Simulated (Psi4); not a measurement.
# SbH2Br (SMILES [H][Sb]([H])[Br]) at MP2/def2-QZVPP (density fitting, core potential, density fitting for correlation, sweep point 6)

What is the vertical singlet–triplet gap of SbH2Br at MP2/def2-QZVPP (density fitting, core potential, density fitting for correlation, sweep point 6)? 

Program for the calculation: Psi4 1.11.

## Step 1: The structure to begin with

SbH2Br: 4 atoms, total charge 0, spin state singlet. As SMILES, `[H][Sb]([H])[Br]`. The shape comes from GFN2-xTB, which is rough for such elements, and wasn't checked as a minimum.

Bond lengths: Sb1–Br4 2.495 Å, Sb1–H2 1.706 Å, Sb1–H3 1.706 Å. Angles: H2–Sb1–Br4 89.7°, H3–Sb1–Br4 89.6°, H2–Sb1–H3 87.9°.

## Step 2: The energy at MP2/def2-QZVPP (density fitting, core potential, density fitting for correlation, sweep point 6)

brh2sb.dat

```
memory 1600 MB

molecule mol {
  0 1
  Sb     0.16009760     0.29680039     1.62571249
  H      2.75529628     0.23300323    -0.28474393
  H     -1.08190600     2.53693843    -0.33143906
  Br    -1.83348788    -3.06674204    -1.00952949
  units bohr
  symmetry c1
}

set puream true
set scf_type df
set num_frozen_docc 13

energy_value, wavefunction = energy("mp2/def2-QZVPP", return_wfn=True)
print_variables()
```

Run with:

```sh
$ psi4 brh2sb.dat brh2sb.out -n 1
```

brh2sb.out:

```text
[...]
    !!!  WARNING: ECP capability is in beta. Please check occupations closely.  !!!
[...]
  Running in c1 symmetry.
[...]
  Nuclear repulsion =  197.510380430877376
[...]
  Multiplicity = 1
[...]
  Nalpha       = 30
  Nbeta        = 30
[...]
    Number of basis functions: 231
[...]
   @DF-RHF iter   1: -2812.52775991791123   -3.27137e+00   7.73800e-03 ADIIS/DIIS
[...]
   @DF-RHF iter  12: -2812.91719010876341   -6.86668e-11   7.33815e-09 DIIS
[...]
    Orbital Energies [Eh]
    ---------------------
    Doubly Occupied:
       1A   -490.005934     2A    -65.146502     3A    -58.501642
       4A    -58.500767     5A    -58.500725     6A     -9.819083
       7A     -7.429319     8A     -7.424878     9A     -7.424686
      10A     -6.557884    11A     -4.630091    12A     -4.626297
      13A     -4.622064    14A     -3.172113    15A     -3.169964
      16A     -3.169728    17A     -3.163985    18A     -3.163980
      19A     -1.662182    20A     -1.659397    21A     -1.654472
      22A     -1.653179    23A     -1.648546    24A     -0.995180
      25A     -0.744694    26A     -0.491194    27A     -0.471606
      28A     -0.431800    29A     -0.403568    30A     -0.369236
[...]
  @DF-RHF Final Energy: -2812.91719010876341
   => Energetics <=
    Nuclear Repulsion Energy =            197.5103804308773761
    One-Electron Energy =               -4398.4257490728123230
    Two-Electron Energy =                1387.9981785331715400
    Total Energy =                      -2812.9171901087634069
[...]
 Multipole Moments:
 ------------------------------------------------------------------------------------
     Multipole            Electronic (a.u.)      Nuclear  (a.u.)        Total (a.u.)
 ------------------------------------------------------------------------------------
 L = 1.  Multiply by 2.5417464519 to convert [e a0] to [Debye]
 Dipole X            :         22.4894468          -22.0583347            0.4311121
 Dipole Y            :         38.0191695          -37.2912006            0.7279689
 Dipole Z            :         33.7460691          -33.1197758            0.6262932
 Magnitude           :                                                    1.0526346
[...]
```

Run time: 8.4 s. Hardware: 1 thread of Intel Xeon 6975P-C (Granite Rapids), shared host; peak memory 0.56 GiB.

## Step 3: The triplet at the same level

job.in

```
memory 1.6 GB

molecule geom {
  0 3
  Sb     0.16009760     0.29680039     1.62571249
  H      2.75529628     0.23300323    -0.28474393
  H     -1.08190600     2.53693843    -0.33143906
  Br    -1.83348788    -3.06674204    -1.00952949
  units bohr
  symmetry c1
}

set {
  reference uhf
  puream true
  scf_type df
  num_frozen_docc 13
  maxiter 100
}

energy("mp2/def2-QZVPP")
print_variables()
```

Run with:

```sh
$ psi4 -i job.in -o job.out -n 1
```

job.out:

```text
[...]
    !!!  WARNING: ECP capability is in beta. Please check occupations closely.  !!!
[...]
  Running in c1 symmetry.
[...]
  Nuclear repulsion =  197.510380430877376
[...]
  Multiplicity = 3
[...]
  Nalpha       = 31
  Nbeta        = 29
[...]
    Number of basis functions: 231
[...]
   @DF-UHF iter   1: -2812.35109020537811   -3.09470e+00   7.84492e-03 ADIIS/DIIS
[...]
   @DF-UHF iter  20: -2812.78008990320859   -1.06411e-10   9.51712e-09 DIIS
[...]
   @S^2 Observed:                2.020233861E+00
[...]
    Orbital Energies [Eh]
    ---------------------
    Alpha Occupied:
       1A   -490.004257     2A    -65.144906     3A    -58.502082
       4A    -58.498881     5A    -58.498460     6A     -9.820135
       7A     -7.434298     8A     -7.424839     9A     -7.423405
      10A     -6.578489    11A     -4.651063    12A     -4.644654
      13A     -4.644316    14A     -3.172264    15A     -3.170386
      16A     -3.169198    17A     -3.162845    18A     -3.162813
      19A     -1.681033    20A     -1.679390    21A     -1.676678
      22A     -1.672207    23A     -1.670603    24A     -1.019077
      25A     -0.791421    26A     -0.514938    27A     -0.511366
      28A     -0.481420    29A     -0.412385    30A     -0.411325
      31A     -0.231121
[...]
  @DF-UHF Final Energy: -2812.78008990320859
   => Energetics <=
    Nuclear Repulsion Energy =            197.5103804308773761
    One-Electron Energy =               -4397.9677321756553283
    Two-Electron Energy =                1387.6772618415693614
    Total Energy =                      -2812.7800899032085908
  UHF NO Occupations:
  HONO-2 :   29  A 1.9932826
  HONO-1 :   30  A 1.0000000
[...]
 Multipole Moments:
 ------------------------------------------------------------------------------------
     Multipole            Electronic (a.u.)      Nuclear  (a.u.)        Total (a.u.)
 ------------------------------------------------------------------------------------
 L = 1.  Multiply by 2.5417464519 to convert [e a0] to [Debye]
 Dipole X            :         22.3796888          -22.0583347            0.3213541
 Dipole Y            :         37.8368460          -37.2912006            0.5456454
 Dipole Z            :         33.7609291          -33.1197758            0.6411533
 Magnitude           :                                                    0.9011520
[...]
```

Wall time 12 s (1 thread of Intel Xeon 6975P-C (Granite Rapids), shared host); peak memory 0.56 GiB.

## Step 4: Summary of results

Level: MP2/def2-QZVPP (density fitting, core potential, density fitting for correlation, sweep point 6), 13 core orbitals frozen.

| quantity | value |
| --- | --- |
| singlet: total energy | -2814.10386 Eh |
| singlet: HOMO energy (Hartree–Fock orbitals) | -10.05 eV |
| singlet: LUMO energy (Hartree–Fock orbitals) | 0.95 eV |
| singlet: HOMO–LUMO gap (Hartree–Fock orbitals) | 11.00 eV |
| singlet: correlation energy (13 core orbitals frozen) | -1186.7 mEh |
| triplet: total energy | -2813.95145 Eh |
| triplet: HOMO energy (Hartree–Fock orbitals) (highest over α and β) | -6.29 eV |
| triplet: LUMO energy (Hartree–Fock orbitals) (lowest over α and β) | -2.27 eV |
| triplet: correlation energy (13 core orbitals frozen) | -1171.4 mEh |
| triplet: ⟨S²⟩ of the reference determinant | 2.020 |
| vertical energy of the triplet above the singlet | 4.147 eV |

**Reading.** At this shape the triplet lies 4.15 eV (400 kJ/mol) above the singlet.
